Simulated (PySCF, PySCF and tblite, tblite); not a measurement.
# methyl thiophene-2-carboxylate (C6H6O2S): a path driven as rotation about a bond, and NMR exchange

How fast is rotation about a bond in methyl thiophene-2-carboxylate (C6H6O2S) (`COC(=O)c1cccs1`), and when do the exchanging lines merge?

Programs: PySCF 2.14.0 with density-fitted response routines of our own, and tblite 0.8.0. All values are computed, except where a source is named. Atoms count from 0 throughout.

## 1. The starting structure

15 atoms, charge 0, multiplicity 1; geometry from: force field or distance geometry start.

Bonds of the start (Å): C0–H10 1.10, C0–H11 1.10, C0–H9 1.10, C0–O1 1.41, C2–C4 1.44, C2–O3 1.22, C4–C5 1.38, C4–S8 1.72, C5–C6 1.43, C5–H12 1.09, C6–C7 1.37, C6–H13 1.09, C7–H14 1.08, C7–S8 1.71, O1–C2 1.38.

## 2. GFN2-xTB relaxation, start minimum

Job settings and geometry (Å):

```
{"job": {"xc": "GFN2-xTB", "basis": "xTB", "kind": "relax"}, "charge": 0, "multiplicity": 1}
C     -3.043200     0.545700    -0.199300
O     -1.639200     0.715200    -0.239900
C     -0.928800    -0.347300     0.291100
O     -1.467500    -1.344100     0.736600
C      0.496700    -0.124800     0.236400
C      1.474700    -0.995400     0.667200
C      2.797700    -0.485800     0.469500
C      2.790600     0.760700    -0.108400
S      1.199700     1.300100    -0.418900
H     -3.408200     0.448600     0.837600
H     -3.355700    -0.318800    -0.798500
H     -3.508600     1.440400    -0.632000
H      1.248500    -1.956100     1.125700
H      3.709600    -1.012300     0.745000
H      3.629300     1.381900    -0.374400
```

Launch:

```sh
$ OMP_NUM_THREADS=1 python ens_run.py task.json out
```

This one command runs the whole study; its stages follow in the order run.

The log of the run:

```text
step      E/eV     max force
  0    -742.04451    1.161
  1    -742.09989    1.000
  2    -742.11207    0.707
  3    -742.11934    0.245
  4    -742.12443    0.197
  5    -742.12820    0.224
  6    -742.13095    0.133
  7    -742.13242    0.092
  8    -742.13318    0.072
  9    -742.13369    0.080
 10    -742.13411    0.056
 11    -742.13441    0.040
 12    -742.13460    0.034
 13    -742.13472    0.033
 14    -742.13482    0.032
 15    -742.13492    0.024
 16    -742.13498    0.020
 17    -742.13502    0.014
 18    -742.13504    0.014
 19    -742.13507    0.015
 20    -742.13512    0.021
 21    -742.13518    0.023
 22    -742.13523    0.022
 23    -742.13528    0.019
 24    -742.13535    0.025
 25    -742.13545    0.029
 26    -742.13557    0.032
 27    -742.13566    0.027
 28    -742.13571    0.014
 29    -742.13573    0.011
 30    -742.13574    0.008
 31    -742.13575    0.008
 32    -742.13575    0.005
 33    -742.13576    0.005
 34    -742.13576    0.005
 35    -742.13576    0.005
 36    -742.13577    0.005
 37    -742.13577    0.005
 38    -742.13577    0.003
 39    -742.13577    0.003
 40    -742.13577    0.003
```

Relaxing gained 0.091 eV and moved the atoms by 0.04 Å on average (rms).

## 3. Relaxed scan, rotation

Job settings and geometry (Å):

```
{"job": {"xc": "GFN2-xTB", "basis": "xTB", "coordinate": [["t", [3, 2, 1, 0], 0.5], ["t", [4, 2, 1, 0], 0.5]], "kind": "drive"}, "charge": 0, "multiplicity": 1}
C     -3.032414     0.558069    -0.203106
O     -1.619183     0.676237    -0.212941
C     -0.938792    -0.364736     0.297768
O     -1.463095    -1.355016     0.746796
C      0.501112    -0.142730     0.238657
C      1.484418    -0.994657     0.670918
C      2.774259    -0.476170     0.468645
C      2.752358     0.756488    -0.111688
S      1.162233     1.311698    -0.424373
H     -3.396425     0.443233     0.820164
H     -3.344271    -0.311432    -0.785775
H     -3.416097     1.473508    -0.645717
H      1.266603    -1.949554     1.113015
H      3.677284    -0.991957     0.740683
H      3.587596     1.375008    -0.375343
```

The log of the run:

```text
point  coordinate     E/eV
  0    104.300     -742.09977
  1    118.800     -742.00122
  2    133.600     -741.86106
  3    148.800     -741.74672
  4    164.200     -741.63545
  5    179.600     -741.57121
  6    195.000     -741.55651
  7    210.200     -741.57816
  8    225.300     -741.61994
  9    240.400     -741.70091
 10    255.100     -741.73478
 11    269.800     -741.73577
```

The highest point is number 6, 12.5 kcal/mol above the first.

## 4. Nudged elastic band, leg 1

Changed since step 3:

```diff
@@ -1,2 +1,2 @@
-{"job": {"xc": "GFN2-xTB", "basis": "xTB", "coordinate": [["t", [3, 2, 1, 0], 0.5], ["t", [4, 2, 1, 0], 0.5]], "kind": "drive"}, "charge": 0, "multiplicity": 1}
+{"job": {"xc": "GFN2-xTB", "basis": "xTB", "kind": "neb"}, "charge": 0, "multiplicity": 1}
 C     -3.032414     0.558069    -0.203106
```

The log of the run:

```text
image   E - E0 / eV
  0       0.0000
  1       0.0604
  2       0.3328
  3       0.5794
  4       0.4076
  5       0.4666
  6       0.3762
```

The run did not converge, so its numbers are no properties of the molecule.

## 5. Saddle search, leg 1

Job settings and geometry (Å):

```
{"job": {"xc": "GFN2-xTB", "basis": "xTB", "kind": "saddle"}, "charge": 0, "multiplicity": 1}
C     -2.541310     0.795780    -0.201238
O     -1.922567    -0.180640    -1.017406
C     -1.019295    -1.016646    -0.405452
O     -1.282188    -2.168168    -0.182730
C      0.291058    -0.435342    -0.139041
C      1.339840    -1.061729     0.489804
C      2.497807    -0.271437     0.531859
C      2.320812     0.941975    -0.064243
S      0.744315     1.144371    -0.692825
H     -1.810338     1.376598     0.369242
H     -3.247302     0.322998     0.487935
H     -3.081006     1.452280    -0.880166
H      1.253255    -2.052340     0.896564
H      3.424686    -0.584856     0.975411
H      3.032233     1.737154    -0.167715
```

The log of the run:

```text
step      E/eV     max force
  0    -741.55651   0.0432
  1    -741.55657   0.0601
  2    -741.55682   0.0196
  3    -741.55686   0.0035
lowest wavenumbers (cm-1): -125.0 54.4 111.6 135.3 158.2 236.2
```

Point group C1; 1 imaginary mode, 125i cm⁻¹, carried by O1, C0, O3. Steps downhill from it reached both ends.

## 6. Shieldings, start: PBE0/pcSseg-1

Job settings and geometry (Å):

```
{"job": {"kind": "nmr", "xc": "PBE0", "basis": "pcSseg-1", "pop": false}, "charge": 0, "multiplicity": 1}
C     -3.032414     0.558069    -0.203106
O     -1.619183     0.676237    -0.212941
C     -0.938792    -0.364736     0.297768
O     -1.463095    -1.355016     0.746796
C      0.501112    -0.142730     0.238657
C      1.484418    -0.994657     0.670918
C      2.774259    -0.476170     0.468645
C      2.752358     0.756488    -0.111688
S      1.162233     1.311698    -0.424373
H     -3.396425     0.443233     0.820164
H     -3.344271    -0.311432    -0.785775
H     -3.416097     1.473508    -0.645717
H      1.266603    -1.949554     1.113015
H      3.677284    -0.991957     0.740683
H      3.587596     1.375008    -0.375343
```

The log of the run:

```text
coarse grid: 14032 points
cycle   1  E = -780.0333529853  dE =  1.811e+00  |g| = 8.851e-01  |ddm| = 3.968e+00
cycle   2  E = -779.6542665424  dE =  3.791e-01  |g| = 1.661e+00  |ddm| = 2.330e+00
cycle   3  E = -780.1675017512  dE = -5.132e-01  |g| = 2.827e-01  |ddm| = 1.830e+00
cycle   4  E = -780.1817445500  dE = -1.424e-02  |g| = 9.162e-02  |ddm| = 2.718e-01
cycle   5  E = -780.1831068876  dE = -1.362e-03  |g| = 1.934e-02  |ddm| = 6.024e-02
cycle   6  E = -780.1831848734  dE = -7.799e-05  |g| = 6.987e-03  |ddm| = 2.471e-02
cycle   7  E = -780.1831960013  dE = -1.113e-05  |g| = 1.758e-03  |ddm| = 8.828e-03
cycle   8  E = -780.1831966225  dE = -6.213e-07  |g| = 6.465e-04  |ddm| = 2.375e-03
final grid: 133648 points
cycle   9  E = -780.2602439800  dE = -1.568e-05  |g| = 1.424e-02  |ddm| = 3.400e-02
cycle  10  E = -780.2601771741  dE =  6.681e-05  |g| = 2.288e-02  |ddm| = 3.126e-02
cycle  11  E = -780.2602839124  dE = -1.067e-04  |g| = 2.120e-03  |ddm| = 2.188e-02
cycle  12  E = -780.2602848060  dE = -8.936e-07  |g| = 4.900e-04  |ddm| = 1.941e-03
cycle  13  E = -780.2602848478  dE = -4.179e-08  |g| = 1.870e-04  |ddm| = 5.791e-04
cycle  14  E = -780.2602848546  dE = -6.805e-09  |g| = 5.599e-05  |ddm| = 1.919e-04
cycle  15  E = -780.2602848552  dE = -6.255e-10  |g| = 2.414e-05  |ddm| = 6.841e-05
converged SCF energy = -780.2602848552

GIAO shielding tensors (ppm)
atom      isotropic    diamagn.    paramagn.     s11        s22        s33       span
  0 C      133.206     241.184    -107.978    103.839    117.201    178.578     74.739
  1 O      154.907     402.963    -248.056    -13.356    221.437    256.640    269.996
  2 C       18.709     247.422    -228.713    -77.072     63.226     69.974    147.046
  3 O      -71.239     403.532    -474.771   -318.920   -215.316    320.518    639.438
  4 C       44.786     263.690    -218.904    -23.102     43.235    114.224    137.326
  5 C       46.917     247.504    -200.586    -36.406     21.618    155.540    191.946
  6 C       55.044     254.904    -199.860    -25.146     38.487    151.792    176.938
  7 C       45.061     263.528    -218.466    -47.586     39.666    143.103    190.689
  8 S      261.383    1057.154    -795.771    125.655    240.322    418.173    292.518
  9 H       27.583      27.228       0.354     23.731     25.227     33.790     10.059
 10 H       27.584      27.523       0.061     23.732     25.228     33.792     10.059
 11 H       27.848      27.273       0.575     23.686     26.414     33.443      9.757
 12 H       23.587      31.810      -8.223     20.258     23.532     26.972      6.715
 13 H       24.438      29.661      -5.224     21.240     24.738     27.335      6.095
 14 H       24.335      30.695      -6.360     21.449     24.281     27.276      5.828
```

Run time: 24 s. Hardware: 1 thread of Arm Neoverse V2, shared host; peak memory 0.85 GiB.

This run: HOMO -7.27 eV, LUMO -1.56 eV; dipole 1.75 D.

## 7. Shieldings, saddle of leg 1: PBE0/pcSseg-1

Job settings and geometry (Å):

```
{"job": {"kind": "nmr", "xc": "PBE0", "basis": "pcSseg-1", "pop": false}, "charge": 0, "multiplicity": 1}
C     -2.542677     0.789953    -0.187945
O     -1.904878    -0.144986    -1.038008
C     -1.016753    -1.006184    -0.432103
O     -1.304495    -2.151217    -0.208632
C      0.300122    -0.442583    -0.163137
C      1.336189    -1.057997     0.497366
C      2.493098    -0.266138     0.548812
C      2.329298     0.934338    -0.077493
S      0.763938     1.126562    -0.737672
H     -1.819484     1.383091     0.380994
H     -3.218594     0.279608     0.505554
H     -3.115471     1.443590    -0.842383
H      1.243291    -2.041031     0.921392
H      3.408777    -0.569579     1.023044
H      3.047639     1.722573    -0.189787
```

The log of the run:

```text
coarse grid: 14032 points
cycle   1  E = -779.9972340339  dE =  1.804e+00  |g| = 9.230e-01  |ddm| = 3.926e+00
cycle   2  E = -779.5328542694  dE =  4.644e-01  |g| = 1.800e+00  |ddm| = 2.665e+00
cycle   3  E = -780.1485736364  dE = -6.157e-01  |g| = 2.638e-01  |ddm| = 2.103e+00
cycle   4  E = -780.1608806731  dE = -1.231e-02  |g| = 9.927e-02  |ddm| = 3.044e-01
cycle   5  E = -780.1624974994  dE = -1.617e-03  |g| = 2.032e-02  |ddm| = 8.245e-02
cycle   6  E = -780.1625861318  dE = -8.863e-05  |g| = 7.302e-03  |ddm| = 2.515e-02
cycle   7  E = -780.1625971139  dE = -1.098e-05  |g| = 2.013e-03  |ddm| = 6.983e-03
cycle   8  E = -780.1625979338  dE = -8.199e-07  |g| = 7.120e-04  |ddm| = 2.114e-03
final grid: 133648 points
cycle   9  E = -780.2393600273  dE = -9.738e-06  |g| = 1.537e-02  |ddm| = 3.194e-02
cycle  10  E = -780.2392647933  dE =  9.523e-05  |g| = 2.630e-02  |ddm| = 3.582e-02
cycle  11  E = -780.2394068398  dE = -1.420e-04  |g| = 2.723e-03  |ddm| = 2.518e-02
cycle  12  E = -780.2394081817  dE = -1.342e-06  |g| = 5.127e-04  |ddm| = 2.269e-03
cycle  13  E = -780.2394082328  dE = -5.106e-08  |g| = 1.875e-04  |ddm| = 7.717e-04
cycle  14  E = -780.2394082402  dE = -7.447e-09  |g| = 5.951e-05  |ddm| = 2.095e-04
cycle  15  E = -780.2394082409  dE = -7.146e-10  |g| = 2.310e-05  |ddm| = 6.828e-05
converged SCF energy = -780.2394082409

GIAO shielding tensors (ppm)
atom      isotropic    diamagn.    paramagn.     s11        s22        s33       span
  0 C      126.023     244.736    -118.713     92.081    104.892    181.096     89.015
  1 O      193.368     401.244    -207.875     86.241    183.929    309.935    223.694
  2 C       13.945     244.059    -230.113    -87.931     64.216     65.550    153.481
  3 O     -161.118     402.178    -563.295   -462.493   -307.809    286.949    749.442
  4 C       44.805     265.878    -221.073    -22.289     45.449    111.255    133.544
  5 C       43.694     248.573    -204.878    -40.696     16.997    154.782    195.478
  6 C       53.795     254.692    -200.896    -25.646     35.136    151.896    177.543
  7 C       44.014     262.412    -218.398    -49.963     39.068    142.939    192.902
  8 S      261.315    1057.508    -796.193    134.043    228.171    421.731    287.688
  9 H       27.613      30.376      -2.763     22.867     28.502     31.470      8.603
 10 H       27.751      27.876      -0.125     23.563     25.699     33.992     10.429
 11 H       27.459      27.693      -0.234     24.487     24.737     33.153      8.666
 12 H       23.495      31.751      -8.256     20.353     23.303     26.829      6.477
 13 H       24.368      29.833      -5.466     21.236     24.688     27.178      5.942
 14 H       24.233      30.740      -6.507     21.385     24.162     27.152      5.767
```

Run time: 30 s. Hardware: 1 thread of Arm Neoverse V2, shared host; peak memory 0.78 GiB.

In short: HOMO -7.47 eV, LUMO -1.92 eV; dipole 3.96 D.

The fields below are evaluated on a grid from the run's orbitals.

Frontier orbitals at PBE0/pcSseg-1, with the share of their density that lies nearest to each atom:

```tsv
orbital	energy (eV)	lies on
HOMO	-7.47	C4, C7 about 29 % each; C5, C6 about 10 % each; O3 11 %
LUMO	-1.92	C2, C5, C7 about 15 % each; S8 14 %; O3 14 %
```

ELF in a plane through or near 6 of the atoms.

Values, 10 rows by 14 columns:
```
0.00 0.00 0.00 0.00 0.00 0.00 0.00 0.00 0.00 0.00 0.00 0.00 0.00 0.00
0.00 0.00 0.00 0.00 0.00 0.00 0.01 0.00 0.00 0.00 0.00 0.00 0.00 0.00
0.00 0.00 0.01 0.95 0.91 0.02 0.58 0.70 0.08 0.00 0.03 0.02 0.00 0.00
0.00 0.00 0.03 0.92 0.95 0.65 0.25 0.92 0.07 0.06 0.97 1.00 0.02 0.00
0.00 0.00 0.01 0.22 0.81 0.58 0.36 0.60 0.06 0.41 0.80 0.93 0.02 0.00
0.00 0.00 0.29 0.62 0.66 0.40 0.30 0.72 0.48 0.61 0.30 0.02 0.00 0.00
0.00 0.00 0.04 0.11 0.33 0.60 0.52 0.46 0.35 0.11 0.08 0.00 0.00 0.00
0.00 0.00 0.00 0.00 0.11 0.79 0.02 0.79 0.39 0.82 0.07 0.00 0.00 0.00
0.00 0.00 0.00 0.00 0.00 0.03 0.00 0.38 0.54 0.26 0.00 0.00 0.00 0.00
0.00 0.00 0.00 0.00 0.00 0.00 0.00 0.00 0.00 0.00 0.00 0.00 0.00 0.00
```
The map spans 12.3 Å across and 9.6 Å up, centred on the molecule. Atoms in the plane (x, y in Å): C2 (1.0, -1.0), O3 (1.1, -2.2), C4 (-0.3, -0.4), S8 (-0.6, 1.3), H11 (3.3, 1.2), H14 (-2.8, 2.1).

log10 of the density (e/Å³) in the same plane.

Ten even steps from ' ' (-4.0) to '@' (1.9):
```
                                                        
                                                        
            ............::::....                        
          ..::----::::--------::..                      
        ..--==================----::::::::::::..        
        ::==++****++++++****++==--::----------::..      
      ..::==++**********####**++==--====++++==--::      
      ..::==++**########@@%%**++====++++****++==::      
      ..--==++**********##****++==++********++==::..    
      ::--==++******++********++++####****++==--::      
    ..::--==++**********##%%##****######++==--::..      
      ::--==++++********##############**++==--::..      
      ..::--====++++******++**####**++====--::..        
        ..::----==++++++++++**####**++==--::..          
          ..::::--==========**##@@##++==--..            
            ..::::--------==++**##**++==::              
                ..::::::::--====++====::..              
                    ......::::------::..                
                              ....                      
                                                        
```
The map spans 12.3 Å across and 9.6 Å up, centred on the molecule. Atoms in the plane (x, y in Å): C2 (1.0, -1.0), O3 (1.1, -2.2), C4 (-0.3, -0.4), S8 (-0.6, 1.3), H11 (3.3, 1.2), H14 (-2.8, 2.1).

On the surface of density 0.002 e/bohr³ the electrostatic potential runs from -1.74 V near O3 to 1.38 V near H14.

## 8. Shieldings, end: PBE0/pcSseg-1

Job settings and geometry (Å):

```
{"job": {"kind": "nmr", "xc": "PBE0", "basis": "pcSseg-1", "pop": false}, "charge": 0, "multiplicity": 1}
C     -2.446021     0.836507    -0.152230
O     -2.269395    -0.557496    -0.040016
C     -1.084354    -1.164199     0.123204
O     -1.080993    -2.369541     0.207720
C      0.188826    -0.429644     0.201591
C      1.377703    -1.097719     0.377156
C      2.496818    -0.252230     0.428006
C      2.161940     1.059619     0.291210
S      0.477390     1.282529     0.098562
H     -2.109775     1.360684     0.746048
H     -3.519692     0.978907    -0.269502
H     -1.932258     1.240803    -1.028244
H      1.415177    -2.168168     0.464504
H      3.505116    -0.599940     0.560063
H      2.805334     1.917447     0.290964
```

The log of the run:

```text
coarse grid: 14032 points
cycle   1  E = -779.9906407411  dE =  1.851e+00  |g| = 9.390e-01  |ddm| = 3.899e+00
cycle   2  E = -779.4047061001  dE =  5.859e-01  |g| = 1.946e+00  |ddm| = 3.031e+00
cycle   3  E = -780.1445923823  dE = -7.399e-01  |g| = 3.024e-01  |ddm| = 2.497e+00
cycle   4  E = -780.1603888318  dE = -1.580e-02  |g| = 1.185e-01  |ddm| = 3.380e-01
cycle   5  E = -780.1626465540  dE = -2.258e-03  |g| = 2.644e-02  |ddm| = 9.609e-02
cycle   6  E = -780.1628013336  dE = -1.548e-04  |g| = 9.657e-03  |ddm| = 3.418e-02
cycle   7  E = -780.1628198609  dE = -1.853e-05  |g| = 3.341e-03  |ddm| = 1.061e-02
cycle   8  E = -780.1628222661  dE = -2.405e-06  |g| = 1.240e-03  |ddm| = 3.663e-03
final grid: 133648 points
cycle   9  E = -780.2402072022  dE = -1.417e-05  |g| = 1.499e-02  |ddm| = 3.822e-02
cycle  10  E = -780.2401252473  dE =  8.195e-05  |g| = 2.469e-02  |ddm| = 3.484e-02
cycle  11  E = -780.2402524284  dE = -1.272e-04  |g| = 2.527e-03  |ddm| = 2.410e-02
cycle  12  E = -780.2402535797  dE = -1.151e-06  |g| = 5.071e-04  |ddm| = 2.248e-03
cycle  13  E = -780.2402536267  dE = -4.700e-08  |g| = 1.839e-04  |ddm| = 6.561e-04
cycle  14  E = -780.2402536336  dE = -6.896e-09  |g| = 5.716e-05  |ddm| = 2.045e-04
cycle  15  E = -780.2402536342  dE = -6.501e-10  |g| = 2.394e-05  |ddm| = 6.735e-05
converged SCF energy = -780.2402536342

GIAO shielding tensors (ppm)
atom      isotropic    diamagn.    paramagn.     s11        s22        s33       span
  0 C      129.737     247.618    -117.881    106.546    108.463    174.202     67.657
  1 O      159.189     393.793    -234.604    -29.109    240.575    266.100    295.210
  2 C       21.767     241.897    -220.130    -69.288     65.994     68.594    137.883
  3 O     -103.775     401.644    -505.418   -362.057   -220.296    271.030    633.087
  4 C       50.945     266.900    -215.955    -26.044     52.809    126.070    152.114
  5 C       39.114     248.517    -209.403    -44.408     13.835    147.914    192.323
  6 C       55.030     254.678    -199.648    -29.094     35.271    158.912    188.006
  7 C       45.195     262.366    -217.171    -49.207     46.183    138.609    187.816
  8 S      276.706    1058.275    -781.569    160.890    254.610    414.620    253.730
  9 H       27.305      30.138      -2.833     23.048     27.722     31.146      8.097
 10 H       27.302      27.149       0.152     22.730     26.110     33.064     10.333
 11 H       27.298      30.402      -3.104     23.000     27.752     31.142      8.141
 12 H       23.121      32.036      -8.914     19.201     23.379     26.785      7.583
 13 H       24.303      29.839      -5.535     21.184     24.627     27.099      5.915
 14 H       24.214      30.960      -6.746     21.211     24.323     27.106      5.895
```

Run time: 24 s. Hardware: 1 thread of Arm Neoverse V2, shared host; peak memory 0.86 GiB.

Key values: HOMO -7.42 eV, LUMO -1.70 eV; dipole 4.63 D.

(Continued in part 2 of 2.)
